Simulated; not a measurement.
# C2H8OSi: the cost of one run

Program: an electronic-structure code through its Python package. Level of theory: CAM-B3LYP/def2-SVP. These are calculated values, not measurements.

**1. Starting point**

Bond lengths: O1–C2 1.381 Å, C2–C3 1.503 Å, C3–Si4 1.955 Å, O1–H5 1.031 Å, C2–H6 1.111 Å, C2–H7 1.092 Å, C3–H8 1.045 Å, C3–H9 1.147 Å, Si4–H10 1.453 Å, Si4–H11 1.469 Å, Si4–H12 1.463 Å. Angles (14 of 19 angles, heavy atoms first): O1–C2–C3 105.7°, C2–C3–Si4 114.3°, O1–C2–H6 108.9°, O1–C2–H7 111.6°, C3–C2–H6 113.0°, C3–C2–H7 110.7°, C2–O1–H5 105.9°, C2–C3–H8 111.9°, C2–C3–H9 108.2°, Si4–C3–H8 107.7°, Si4–C3–H9 106.4°, C3–Si4–H10 108.5°, C3–Si4–H11 107.3°, C3–Si4–H12 106.8°.

The script holds or builds the structure itself.

**2. Script**

Input file spin_c2h8osi.py:

```python
'''Vertical spin-state energies of C2H8OSi.'''

import dft as az

geometry_ang = [
    ('O', (-2.1225, 0.6398, 0.5304)),
    ('C', (-0.8415, 0.7556, 0.0288)),
    ('C', (-0.2012, -0.5891, 0.2344)),
    ('Si', (1.6666, -0.686, -0.3331)),
    ('H', (-2.5783, 1.5474, 0.3523)),
    ('H', (-0.3166, 1.5725, 0.568)),
    ('H', (-0.8479, 1.022, -1.0297)),
    ('H', (-0.7233, -1.3486, -0.2591)),
    ('H', (-0.2118, -0.8236, 1.3576)),
    ('H', (2.4256, 0.3107, 0.4033)),
    ('H', (2.1397, -2.048, -0.0499)),
    ('H', (1.6883, -0.4079, -1.769)),
]
system = az.Crystal.molecule()
for symbol, xyz in geometry_ang:
    system = system.atom(symbol, xyz)

calculation = (
    system.calculation()
    .basis(gaussian='def2-SVP')
    .functional('CAM-B3LYP')
)
found = {}
for unpaired in [0, 2]:
    summary = calculation.spin('collinear', total=unpaired).run().report
    s = unpaired / 2
    found[unpaired] = summary['free_energy_ev']
    print(f'2S+1 = {unpaired + 1}: E = {found[unpaired]:.5f} eV, <S^2> = {abs(summary["mean_field"]["state"]["spin_squared"]):.3f} (pure state {s * (s + 1):.2f})')
lowest = min(found, key=found.get)
for unpaired, e in found.items():
    print(f'multiplicity {unpaired + 1}: {(e - found[lowest]):.3f} eV above the lowest')
```

**3. Running it**

On the command line:

```console
$ python spin_c2h8osi.py
```

Q: Estimate wall time and peak memory on 1 thread of Arm Neoverse V1, shared host.

About 15 s, with a peak of 0.35 GiB.
